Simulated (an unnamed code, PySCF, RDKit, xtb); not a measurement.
# C2H4HfO3: which of the isomers drawn lies lowest?, part 2 of 2

A sample of isomers of C2H4HfO3 is drawn. Aim: find which of them has the lowest free energy at 298.15 K, then its properties. The sample is small against all isomers, and the most stable one of this formula need not be in it. One structure proposed beforehand is put among the starts (marked given), to see whether the search confirms or beats it.

xtb, the unnamed code and PySCF; isolated molecules.

## Step 11: c580 at CCSD(T)/def2-SVP

Contents of input.yaml:

```yaml
crystal:
  periodic: [false, false, false]
  atoms:
    - {symbol: C, position_ang: [1.247701, 0.413692, 0.103536]}
    - {symbol: C, position_ang: [0.683076, -0.250312, -0.949433]}
    - {symbol: Hf, position_ang: [-0.770395, 0.046382, 0.572721]}
    - {symbol: O, position_ang: [-1.141513, -1.474060, 1.728006]}
    - {symbol: O, position_ang: [-2.015661, 1.517668, 0.310388]}
    - {symbol: O, position_ang: [1.190368, -0.655463, -2.116684]}
    - {symbol: H, position_ang: [2.125262, -0.403793, -2.161711]}
    - {symbol: H, position_ang: [-1.134727, -2.268024, 2.258674]}
    - {symbol: H, position_ang: [-2.475636, 2.323051, 0.082740]}
    - {symbol: H, position_ang: [2.291523, 0.750846, 0.171773]}
basis:
  gaussian:
    orbitals: def2-SVP
correlation:
  method: ccsd_t
  frozen_orbitals: {O: 1, H: 0, C: 1, Hf: 0}
```

Launch:

```console
$ dft run input.yaml --threads 2 --pin off --max-ram 5220MiB --events-out events.jsonl --progress --plain --runs-dir runs
```

The program printed (excerpt; [...] marks lines left out):

```text
Warning: RAYON_NUM_THREADS=2 ignored (pool sized by the plan → 2); use --threads N
Functional definition: HF
  name "HF"
[...]
1214 factors; integrals over basis functions are off by at most 1.4e-3 eV
[...]
mean field -9522.85078374 eV, -349.9583114825 hartree, gradient 2.2e-6 eV, S^2 0.000000; 0 other end points of the search recorded, 0 dependent functions left out
5 core orbitals not correlated: weight in the atoms' cores, before any rotation towards them, 1.000 or more for the frozen orbitals, at most 0.000 for the correlated occupied ones
reference -9522.85078374 eV, -349.9583114825 hartree; 21, 21 occupied and 96, 96 virtual orbitals, 1214 factors
second order -28.38455742 eV of doubles, -0.00000000 eV of singles
cycle   1  -27.91191662 eV  change    4.7e-1 eV  update   1.6e-1
[...]
cycle  12  -28.86255282 eV  change   -2.6e-5 eV  update   2.4e-5
perturbative correction -0.97063887 eV, -0.0356703207 hartree
Total energy: -9552.68397544 eV, -351.0546610557 hartree
```

It took 31 s on 2 threads of Arm Neoverse V2, shared host; peak memory 0.88 GiB.

## Step 12: Putting it together

Energies in kcal/mol from c338b; G adds the thermal terms to the CCSD(T)/def2-SVP + MP2/def2-TZVPP - MP2/def2-SVP energy. The columns left of the relaxed level are at the tight-binding geometries.

```csv
label,SMILES,spin,r2SCAN-D4/def2-SVP,PBE0-D4/def2-SVP,HF/def2-SVP,MP2/def2-SVP,CCSD(T)/def2-SVP + MP2/def2-TZVPP - MP2/def2-SVP,G,share at equilibrium,T1
c338b,C#[C][Hf]([OH])([OH])[OH],singlet,0.0,0.0,0.0,0.0,0.0,0.0,100.0 %,0.017
c580,[OH][C]1[CH][Hf]1([OH])[OH] ‡,singlet,45.2,40.5,56.1,52.9,52.7,56.3,< 0.1 %,0.018
c616t,[CH][Hf]1([OH])([OH])[CH][O]1 ‡,triplet,104.1,88.0,70.5,101.9,98.0,96.2,< 0.1 %,0.019
```

‡ marks the bonded skeleton alone, with all bonds drawn single: no Lewis structure was assigned that passes a check against the bond lengths.

Lowest found: c338b, `C#[C][Hf]([OH])([OH])[OH]`, a singlet. Bond lengths: C1–C2 1.226 Å, C2–Hf3 2.210 Å, Hf3–O4 1.920 Å, Hf3–O5 1.920 Å, Hf3–O6 1.920 Å, C1–H7 1.077 Å, O4–H8 0.954 Å, O5–H9 0.954 Å, O6–H10 0.954 Å. Some angles: C1–C2–Hf3 180.0°, C2–Hf3–O4 107.4°, C2–Hf3–O5 107.4°, C2–Hf3–O6 107.4°, O4–Hf3–O5 111.5°, O4–Hf3–O6 111.5°, O5–Hf3–O6 111.5°, C2–C1–H7 180.0°, Hf3–O4–H8 172.9°, Hf3–O5–H9 172.9°.

```xyz
10

C    -2.1506   -3.3712    3.1430
C    -1.8787   -2.6171    2.2154
Hf   -1.3892   -1.2575    0.5427
O    -1.4657   -2.2890   -1.0751
O    -2.6985    0.1471    0.5444
O     0.3771   -0.5735    0.8582
H    -2.3894   -4.0334    3.9577
H    -1.4725   -2.7016   -1.9354
H    -3.2924    0.8879    0.4499
H     1.2406   -0.1717    0.9146
```

## Step 13: Density, orbitals and dipole (PBE0/def2-SVPD)

Contents of input.yaml:

```yaml
crystal:
  periodic: [false, false, false]
  atoms:
    - {symbol: C, position_ang: [-2.150597, -3.371165, 3.143032]}
    - {symbol: C, position_ang: [-1.878686, -2.617083, 2.215367]}
    - {symbol: Hf, position_ang: [-1.389212, -1.257536, 0.542750]}
    - {symbol: O, position_ang: [-1.465689, -2.288972, -1.075115]}
    - {symbol: O, position_ang: [-2.698486, 0.147116, 0.544392]}
    - {symbol: O, position_ang: [0.377088, -0.573466, 0.858198]}
    - {symbol: H, position_ang: [-2.389376, -4.033360, 3.957653]}
    - {symbol: H, position_ang: [-1.472525, -2.701589, -1.935365]}
    - {symbol: H, position_ang: [-3.292364, 0.887860, 0.449852]}
    - {symbol: H, position_ang: [1.240628, -0.171652, 0.914558]}
basis:
  gaussian:
    orbitals: def2-SVPD
hamiltonian:
  xc: pbe0
output: {forces: true, orbitals: {seedname: orbitals}}
```

Launch:

```console
$ dft run input.yaml --threads 2 --pin off --max-ram 5220MiB --events-out events.jsonl --progress --plain --runs-dir runs
```

The program printed (excerpt; [...] marks lines left out):

```text
Warning: RAYON_NUM_THREADS=2 ignored (pool sized by the plan → 2); use --threads N
Functional definition: PBE0
  name "PBE0"
[...]
1495 factors; their error is unknown
[...]
mean field -9575.52415585 eV, -351.8940222041 hartree, gradient 2.9e-5 eV, S^2 0.000000; 0 other end points of the search recorded, 0 dependent functions left out
[...]
reference -9575.52420652 eV, -351.8940240663 hartree; 26, 26 occupied and 150, 150 virtual orbitals, 1495 factors
Total energy: -9575.52420652 eV, -351.8940240663 hartree
Atom 0 at    -2.150597    -3.371165     3.143032 Å, force     0.001627     0.004343    -0.005341 eV/Å
Atom 1 at    -1.878686    -2.617083     2.215367 Å, force    -0.015065    -0.041693     0.051297 eV/Å
Atom 2 at    -1.389212    -1.257536     0.542750 Å, force    -0.036194    -0.100776     0.124390 eV/Å
Atom 3 at    -1.465689    -2.288972    -1.075115 Å, force    -0.007169    -0.144533    -0.257430 eV/Å
Atom 4 at    -2.698486     0.147116     0.544392 Å, force    -0.193404     0.222329    -0.013731 eV/Å
Atom 5 at     0.377088    -0.573466     0.858198 Å, force     0.269667     0.114322     0.034346 eV/Å
Atom 6 at    -2.389376    -4.033360     3.957653 Å, force     0.008864     0.024412    -0.030010 eV/Å
Atom 7 at    -1.472525    -2.701589    -1.935365 Å, force    -0.000004     0.040644     0.089191 eV/Å
Atom 8 at    -3.292364     0.887860     0.449852 Å, force     0.060074    -0.076643     0.011434 eV/Å
Atom 9 at     1.240628    -0.171652     0.914558 Å, force    -0.088396    -0.042405    -0.004145 eV/Å
Dipole moment:     0.102021     0.283538    -0.349012 e Å
```

It took 6.3 s on 2 threads of Arm Neoverse V2, shared host; peak memory 0.46 GiB.

## Step 14: Electronic excitations (TD-PBE0/def2-SVPD)

An in-house driver calls PySCF's response routines at TD-PBE0/def2-SVPD; it has no typed input.

The program printed:

```text
coarse grid: 44632 points
cycle   1  E = -351.4188254215  dE = -1.222e+01  |g| = 1.408e+00  |ddm| = 9.281e+00
cycle   2  E = -350.5371353511  dE =  8.817e-01  |g| = 2.408e+00  |ddm| = 3.966e+00
cycle   3  E = -351.8682835387  dE = -1.331e+00  |g| = 3.165e-01  |ddm| = 2.898e+00
cycle   4  E = -351.8859240118  dE = -1.764e-02  |g| = 1.791e-01  |ddm| = 5.518e-01
cycle   5  E = -351.8923936181  dE = -6.470e-03  |g| = 8.289e-02  |ddm| = 3.127e-01
cycle   6  E = -351.8940321912  dE = -1.639e-03  |g| = 7.361e-03  |ddm| = 8.663e-02
cycle   7  E = -351.8940455427  dE = -1.335e-05  |g| = 2.587e-03  |ddm| = 1.619e-02
cycle   8  E = -351.8940476309  dE = -2.088e-06  |g| = 4.351e-04  |ddm| = 4.539e-03
final grid: 92904 points
cycle   9  E = -351.8940468858  dE =  9.274e-08  |g| = 8.850e-04  |ddm| = 6.239e-03
cycle  10  E = -351.8940459426  dE =  9.432e-07  |g| = 2.085e-03  |ddm| = 3.820e-03
cycle  11  E = -351.8940470959  dE = -1.153e-06  |g| = 1.167e-04  |ddm| = 2.552e-03
cycle  12  E = -351.8940470994  dE = -3.569e-09  |g| = 2.248e-05  |ddm| = 1.731e-04
cycle  13  E = -351.8940470995  dE = -8.436e-11  |g| = 7.762e-06  |ddm| = 3.980e-05
converged SCF energy = -351.8940470995

Static polarisability (au): isotropic 74.449, principal 65.384 65.385 92.579

Singlet excitations
state   eV       nm        f      main configurations
  1   5.3071    233.6   0.00000   H->L 0.27, H-1->L+1 0.27, H->L+1 0.22
  2   5.4875    225.9   0.00030   H-1->L 0.40, H->L+1 0.40, H-1->L+1 0.09
  3   5.4875    225.9   0.00030   H-1->L+1 0.40, H->L 0.40, H->L+1 0.09
  4   6.6524    186.4   0.01184   H->L+2 0.96
  5   6.6524    186.4   0.01186   H-1->L+2 0.96
  6   7.0924    174.8   0.49687   H->L+1 0.22, H-1->L 0.22, H-1->L+1 0.18
  7   7.1221    174.1   0.00021   H-2->L+1 0.60, H-2->L 0.33
  8   7.1222    174.1   0.00021   H-2->L 0.60, H-2->L+1 0.33

Triplet excitations (Tamm-Dancoff, eV): 4.3809 4.7733 4.7736
```

The roots found:

```csv
excited state,energy (eV),strength
1,5.307,0.0000
2,5.487,0.0003
3,5.487,0.0003
4,6.652,0.0118
5,6.652,0.0119
6,7.092,0.4969
7,7.122,0.0002
8,7.122,0.0002
```

## Step 15: The cation at the same geometry (PBE0/def2-SVPD)

input.yaml, as its differences from that of step 13:

```diff
@@ -16,4 +16,7 @@
     orbitals: def2-SVPD
+total_charge: 1
+magnetization:
+  spin_polarized: true
+  initial_magnetization: 1
 hamiltonian:
   xc: pbe0
-output: {forces: true, orbitals: {seedname: orbitals}}
```

Launch:

```console
$ dft run input.yaml --threads 2 --pin off --max-ram 5220MiB --events-out events.jsonl --progress --plain --runs-dir runs
```

The program printed (excerpt; [...] marks lines left out):

```text
Warning: RAYON_NUM_THREADS=2 ignored (pool sized by the plan → 2); use --threads N
Functional definition: PBE0
  name "PBE0"
[...]
1495 factors; their error is unknown
[...]
mean field -9565.65718082 eV, -351.5314175598 hartree, gradient 8.0e-6 eV, S^2 0.754975; 18 other end points of the search recorded, 0 dependent functions left out
reference -9565.65722477 eV, -351.5314191748 hartree; 26, 25 occupied and 150, 151 virtual orbitals, 1495 factors
Total energy: -9565.65722477 eV, -351.5314191748 hartree
```

It took 3.9 min on 2 threads of Arm Neoverse V2, shared host; peak memory 0.89 GiB.

Difference from the parent: 9.87 eV.

## Step 16: The anion at the same geometry (PBE0/def2-SVPD)

input.yaml, as its differences from that of step 15:

```diff
@@ -14,9 +14,6 @@
 basis:
-  gaussian:
-    orbitals: def2-SVPD
-total_charge: 1
-magnetization:
-  spin_polarized: true
-  initial_magnetization: 1
-hamiltonian:
-  xc: pbe0
+  gaussian: {orbitals: def2-SVPD}
+scf: {lower_state_search: off}
+total_charge: -1
+magnetization: {spin_polarized: true, initial_magnetization: 1}
+hamiltonian: {xc: {name: PBE0}}
```

Launch:

```console
$ dft run input.yaml --threads 2 --pin off --max-ram 5220MiB --events-out events.jsonl --progress --plain --runs-dir runs
```

The program printed (excerpt; [...] marks lines left out):

```text
Warning: RAYON_NUM_THREADS=2 ignored (pool sized by the plan → 2); use --threads N
Functional definition: PBE0
  name "PBE0"
[...]
1495 factors; their error is unknown
[...]
mean field -9574.72239265 eV, -351.8645579499 hartree, gradient 9.4e-6 eV, S^2 0.750229; 0 other end points of the search recorded, 0 dependent functions left out
reference -9574.72243677 eV, -351.8645595715 hartree; 27, 26 occupied and 149, 150 virtual orbitals, 1495 factors
Total energy: -9574.72243677 eV, -351.8645595715 hartree
Checks for a lower state left out: stability, starts, cluster_reference, orbital_swaps, neighbouring_geometries, increment
```

Wall time 9.3 s (2 threads of Arm Neoverse V2, shared host); peak memory 0.51 GiB.

Parent less the species with the added electron: -0.80 eV. The extra electron isn't bound at this geometry, so the number measures the basis, not the molecule.

## Step 17: The triplet at the same geometry (PBE0/def2-SVPD)

input.yaml, as its differences from that of step 16:

```diff
@@ -14,6 +14,8 @@
 basis:
-  gaussian: {orbitals: def2-SVPD}
-scf: {lower_state_search: off}
-total_charge: -1
-magnetization: {spin_polarized: true, initial_magnetization: 1}
-hamiltonian: {xc: {name: PBE0}}
+  gaussian:
+    orbitals: def2-SVPD
+magnetization:
+  spin_polarized: true
+  initial_magnetization: 2
+hamiltonian:
+  xc: {name: PBE0}
```

Launch:

```console
$ dft run input.yaml --threads 2 --pin off --max-ram 5220MiB --events-out events.jsonl --progress --plain --runs-dir runs
```

The program printed (excerpt; [...] marks lines left out):

```text
Warning: RAYON_NUM_THREADS=2 ignored (pool sized by the plan → 2); use --threads N
Functional definition: PBE0
  name "PBE0"
[...]
1495 factors; their error is unknown
[...]
mean field -9570.92665778 eV, -351.7250672665 hartree, gradient 3.0e-6 eV, S^2 2.006428; 8 other end points of the search recorded, 0 dependent functions left out
reference -9570.92670742 eV, -351.7250690907 hartree; 27, 25 occupied and 149, 151 virtual orbitals, 1495 factors
Total energy: -9570.92670742 eV, -351.7250690907 hartree
```

Wall time 2.4 min (2 threads of Arm Neoverse V2, shared host); peak memory 0.84 GiB.

It lies 4.60 eV above the singlet.

## Step 18: Outcome

What follows sums up all 2 parts.

| quantity | value |
| --- | --- |
| lowest structure found | C#[C][Hf]([OH])([OH])[OH], singlet |
| next finalist | [OH][C]1[CH][Hf]1([OH])[OH] ‡, singlet, 56.3 kcal/mol higher in G |
| share at equilibrium, among the finalists | 100.0 % |
| funnel | 9 starts, 4 minima at GFN2-xTB, 7 screening runs, 3 relaxed, 3 ranked |
| dipole moment (PBE0/def2-SVPD) | 2.21 D |
| HOMO energy (PBE0/def2-SVPD) | -7.65 eV |
| LUMO energy (PBE0/def2-SVPD) | -0.49 eV |
| HOMO–LUMO gap (PBE0/def2-SVPD) | 7.17 eV |
| lowest excitation (TD-PBE0/def2-SVPD) | 5.31 eV (f = 0.000) |
| lowest triplet excitation, same level, Tamm-Dancoff | 4.38 eV |
| vertical ionisation energy | 9.87 eV |
| vertical electron affinity | -0.80 eV (unbound: the value depends on the basis) |
| vertical triplet less singlet | +4.60 eV |

`C#[C][Hf]([OH])([OH])[OH]` comes out lowest. The margin of 56.3 kcal/mol over the next finalist is beyond the usual error of the last level; it says nothing of structures that weren't ranked. r2SCAN-D4/def2-SVP, PBE0-D4/def2-SVP, HF/def2-SVP and MP2/def2-SVP already put its bonding pattern lowest among the structures in one piece. Spin-orbit coupling, which matters for elements this heavy, is left out. The structure proposed beforehand is the winner. Lowest found is not proven lowest: the search is finite, and each finalist counts with one conformer. Only 1 drawn pattern was tried, so whole families of isomers are missing, and the result ranks this sample alone.

‡ marks the bonded skeleton alone, with all bonds drawn single: no Lewis structure was assigned that passes a check against the bond lengths.
